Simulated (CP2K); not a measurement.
**Si2NH5O, run twice**

Wanted: energy and gradient of Si2NH5O, GFN1-xTB.

The calculation is run with CP2K 2026.2.

4 further runs of the same task are left out: 4 set aside as unsound or not needed.

### Step 1. The structure to begin with

The species is Si2NH5O (9 atoms), meant as a singlet with charge 0. The shape is that of a GFN2-xTB optimisation.

Bond lengths: N1–Si2 1.727 Å, Si2–O3 1.738 Å, O3–Si4 1.555 Å, N1–H5 1.006 Å, N1–H6 1.011 Å, Si2–H7 1.467 Å, Si4–H8 1.446 Å, Si4–H9 1.443 Å. Angles: N1–Si2–O3 108.3°, Si2–O3–Si4 164.3°, N1–Si2–H7 103.3°, O3–Si2–H7 94.6°, Si2–N1–H5 120.5°, Si2–N1–H6 120.2°, O3–Si4–H8 118.3°, O3–Si4–H9 115.6°, H5–N1–H6 109.9°, H8–Si4–H9 122.0°.

### Step 2. The input as first written

File mol.inp:

```
&GLOBAL
  PROJECT_NAME mol
  RUN_TYPE ENERGY_FORCE
  PRINT_LEVEL MEDIUM
&END GLOBAL

&FORCE_EVAL
  METHOD QUICKSTEP
  &DFT
    &QS
      METHOD XTB
      EPS_DEFAULT 1.0E-10
      &XTB
        GFN_TYPE TBLITE
        &TBLITE
          METHOD GFN1
        &END TBLITE
        CHECK_ATOMIC_CHARGES F
      &END XTB
    &END QS
    &POISSON
      PERIODIC NONE
      POISSON_SOLVER ANALYTIC
    &END POISSON
    &SCF
      SCF_GUESS ATOMIC
      EPS_SFC 1.0E-06
      MAX_SCF 150
      ADDED_MOS 4
      &DIAGONALIZATION
        ALGORITHM STANDARD
      &END DIAGONALIZATION
      &MIXING
        METHOD DIRECT_P_MIXING
        ALPHA 0.4
      &END MIXING
      &SMEAR ON
        METHOD FERMI_DIRAC
        ELECTRONIC_TEMPERATURE [K] 300
      &END SMEAR
    &END SCF
    &PRINT
      &MOMENTS
        PERIODIC F
        REFERENCE COM
        MAX_MOMENT 1
      &END MOMENTS
      &MO ON
        ENERGIES T
        OCCUPATION_NUMBERS T
        NDIGITS 6
        &EACH
          QS_SCF 0
        &END EACH
        ADD_LAST NUMERIC
      &END MO
      &HIRSHFELD OFF
      &END HIRSHFELD
    &END PRINT
  &END DFT
  &SUBSYS
    &CELL
      ABC 11.9 12.7 11.1
      PERIODIC NONE
    &END CELL
    &COORD
      UNIT bohr
      N     -2.3028580     2.7004375    -1.3964320
      Si    -0.6976302     2.1399070     1.3885897
      O      1.0689425    -0.6055816     1.0283134
      Si     1.9236089    -3.3992583     0.7167731
      H     -4.0359826     1.9693592    -1.6763005
      H     -1.3540077     2.7792769    -3.0535895
      H      1.4869877     3.8369377     1.2153018
      H      0.5220746    -4.9993461    -0.9994006
      H      3.3888459    -4.4217324     2.7767636
    &END COORD
    &TOPOLOGY
      &CENTER_COORDINATES
      &END CENTER_COORDINATES
    &END TOPOLOGY
  &END SUBSYS
  &PRINT
    &FORCES ON
    &END FORCES
  &END PRINT
&END FORCE_EVAL
```

Run with:

```bash
$ OMP_NUM_THREADS=1 cp2k.psmp -i mol.inp > mol.out 2>&1
```

Standard output:

```text
Possible matches for unknown keyword

 EPS_SFC

   keyword EPS_SCF in section %__ROOT__%FORCE_EVAL%DFT%SCF score:  108
   keyword EPS_SCF in section %__ROOT__%FORCE_EVAL%DFT%XAS%SCF score:  108
   keyword EPS_LUMO in section %__ROOT__%FORCE_EVAL%DFT%SCF score:  106
   keyword EPS_DIIS in section %__ROOT__%FORCE_EVAL%DFT%SCF score:  106
   keyword EPS_LUMO in section %__ROOT__%FORCE_EVAL%DFT%XAS%SCF score:  106

 *******************************************************************************
 *   ___                                                                       *
 *  /   \                                                                      *
 * [ABORT]                                                                     *
 *  \___/             found an unknown keyword EPS_SFC in section SCF          *
 *    |                                                                        *
 *  O/|                                                                        *
 * /| |                                                                        *
 * / \                                               input/input_parsing.F:253 *
 *******************************************************************************

 ===== Routine Calling Stack =====

            5 section_vals_parse
            4 section_vals_parse
            3 section_vals_parse
            2 section_vals_parse
            1 read_input

Program received signal SIGABRT: Process abort signal.

Backtrace for this error:
#0  0x5be7c9a4f957 in ???
#1  0x5be7ea304cac in __pthread_kill_implementation
#2  0x5be7ea2abfb7 in raise
#3  0x5be7ea295d37 in abort
#4  0x5be7ca122d83 in ???
#5  0x5be7ca124297 in ???
#6  0x5be7ca2942b7 in ???
#7  0x5be7ca2938f7 in ???
#8  0x5be7ca2938f7 in ???
#9  0x5be7ca2938f7 in ???
#10  0x5be7c9b69807 in ???
#11  0x5be7ca3d4e8b in ???
#12  0x5be7ca3d9d0b in ???
#13  0x5be7c9af0db3 in ???
#14  0x5be7c9aeef13 in ???
#15  0x5be7ea296573 in __libc_start_call_main
#16  0x5be7ea296657 in __libc_start_main_impl
#17  0x5be7c9aef06f in ???
#18  0xffffffffffffffff in ???
```

It took 0.5 s on 1 thread of Arm Neoverse N1, shared host; peak memory 0.13 GiB.

### Step 3. Diagnosis

The program refused the input.

The log says `\___/             found an unknown keyword EPS_SFC in section SCF`. What is wrong: the input text is malformed or holds a word that the program doesn't know. 

### Step 4. Try two

File job.inp:

```
&GLOBAL
  PROJECT_NAME job
  RUN_TYPE ENERGY_FORCE
  PRINT_LEVEL MEDIUM
&END GLOBAL
&FORCE_EVAL
  METHOD QS
  &DFT
    &QS
      METHOD XTB
      EPS_DEFAULT 1.0E-10
      &XTB
        GFN_TYPE TBLITE
        &TBLITE
          METHOD GFN1
        &END TBLITE
        CHECK_ATOMIC_CHARGES F
      &END XTB
    &END QS
    &POISSON
      PERIODIC NONE
      POISSON_SOLVER ANALYTIC
    &END POISSON
    &SCF
      SCF_GUESS MOPAC
      EPS_SCF 1.0E-06
      MAX_SCF 70
      ADDED_MOS 4
      &DIAGONALIZATION
        ALGORITHM STANDARD
      &END DIAGONALIZATION
      &MIXING
        METHOD DIRECT_P_MIXING
        ALPHA 0.4
      &END MIXING
      &SMEAR ON
        METHOD FERMI_DIRAC
        ELECTRONIC_TEMPERATURE [K] 300
      &END SMEAR
    &END SCF
    &PRINT
      &MOMENTS
        PERIODIC F
        REFERENCE COM
        MAX_MOMENT 1
      &END MOMENTS
      &MO ON
        ENERGIES T
        OCCUPATION_NUMBERS T
        NDIGITS 6
        &EACH
          QS_SCF 0
        &END EACH
        ADD_LAST NUMERIC
      &END MO
      &HIRSHFELD OFF
      &END HIRSHFELD
    &END PRINT
  &END DFT
  &SUBSYS
    &CELL
      ABC 11.9 12.7 11.1
      PERIODIC NONE
    &END CELL
    &COORD
      UNIT bohr
      N     -2.3028580     2.7004375    -1.3964320
      Si    -0.6976302     2.1399070     1.3885897
      O      1.0689425    -0.6055816     1.0283134
      Si     1.9236089    -3.3992583     0.7167731
      H     -4.0359826     1.9693592    -1.6763005
      H     -1.3540077     2.7792769    -3.0535895
      H      1.4869877     3.8369377     1.2153018
      H      0.5220746    -4.9993461    -0.9994006
      H      3.3888459    -4.4217324     2.7767636
    &END COORD
    &TOPOLOGY
      &CENTER_COORDINATES
      &END CENTER_COORDINATES
    &END TOPOLOGY
  &END SUBSYS
  &PRINT
    &FORCES ON
    &END FORCES
  &END PRINT
&END FORCE_EVAL
```

Run with:

```bash
$ OMP_NUM_THREADS=1 cp2k.psmp -i job.inp -o job.out
```

Standard output:

```text
CP2K| version string:                                       CP2K version 2026.2
[...]
 GLOBAL| Method name                                                        CP2K
[...]
 GLOBAL| Run type                                                   ENERGY_FORCE
[...]
                             - Atoms:                                          9
[...]
                             - Spherical basis functions:                     36
[...]
 Number of electrons:                                                         24
[...]
  *** SCF run converged in    16 steps ***
[...]
  Fermi energy:                                                -0.29111730735738
[...]
 TB_DIPOLE| Moment [Debye]          0.49616695      -3.29009003      -0.34874718
 TB_DIPOLE| Derivative [a.u.]       0.00000000       0.00000000       0.00000000
[...]
 ENERGY| Total FORCE_EVAL ( QS ) energy [hartree]            -14.346082014052973
 FORCES| Atomic forces [hartree/bohr]
 FORCES|   Atom     x               y               z               |f|
 FORCES|      1  4.68352554E-03 -3.50378771E-03 -5.60971936E-03   8.10437481E-03
 FORCES|      2 -1.13160967E-02  1.47075281E-02  1.66962425E-02   2.49625708E-02
 FORCES|      3 -1.25794873E-03 -7.41974699E-03  3.68434461E-03   8.37910948E-03
 FORCES|      4  2.33200208E-02 -1.11819419E-02 -1.45760700E-02   2.96870512E-02
 FORCES|      5 -1.64189312E-03  3.90911978E-03 -2.70660855E-03   5.03018492E-03
 FORCES|      6 -4.13092946E-03  3.02146185E-03 -1.64681199E-03   5.37641141E-03
 FORCES|      7  6.69828127E-04  3.26386148E-03 -5.24168388E-03   6.21101532E-03
 FORCES|      8 -4.10848819E-03 -6.75817830E-04  6.34764343E-03   7.59137550E-03
 FORCES|      9 -6.21801829E-03 -2.12067677E-03  3.05266327E-03   7.24429254E-03
 FORCES| Sum    -1.73472348E-16 -6.76542156E-17  6.93889390E-17
 FORCES| Total atomic force                                       1.98707255E-16
[...]
```

Run time: 0.46 s. Hardware: 1 thread of Arm Neoverse N1, shared host; peak memory 0.14 GiB.

### Step 5. Outcome

At GFN1-xTB:

```
                                 quantity         value
                             total energy  -14.34608 Eh
dipole moment (from atomic charges alone)        3.35 D
                              HOMO energy      -8.26 eV
                              LUMO energy      -7.58 eV
                            HOMO–LUMO gap       0.68 eV
                 largest force on an atom    1.527 eV/Å
```

In words: The dipole comes from point charges on the atoms alone, without atomic dipoles, so it is partial. The largest force is 1.53 eV/Å: the shape isn't a stationary point for this species at this level.
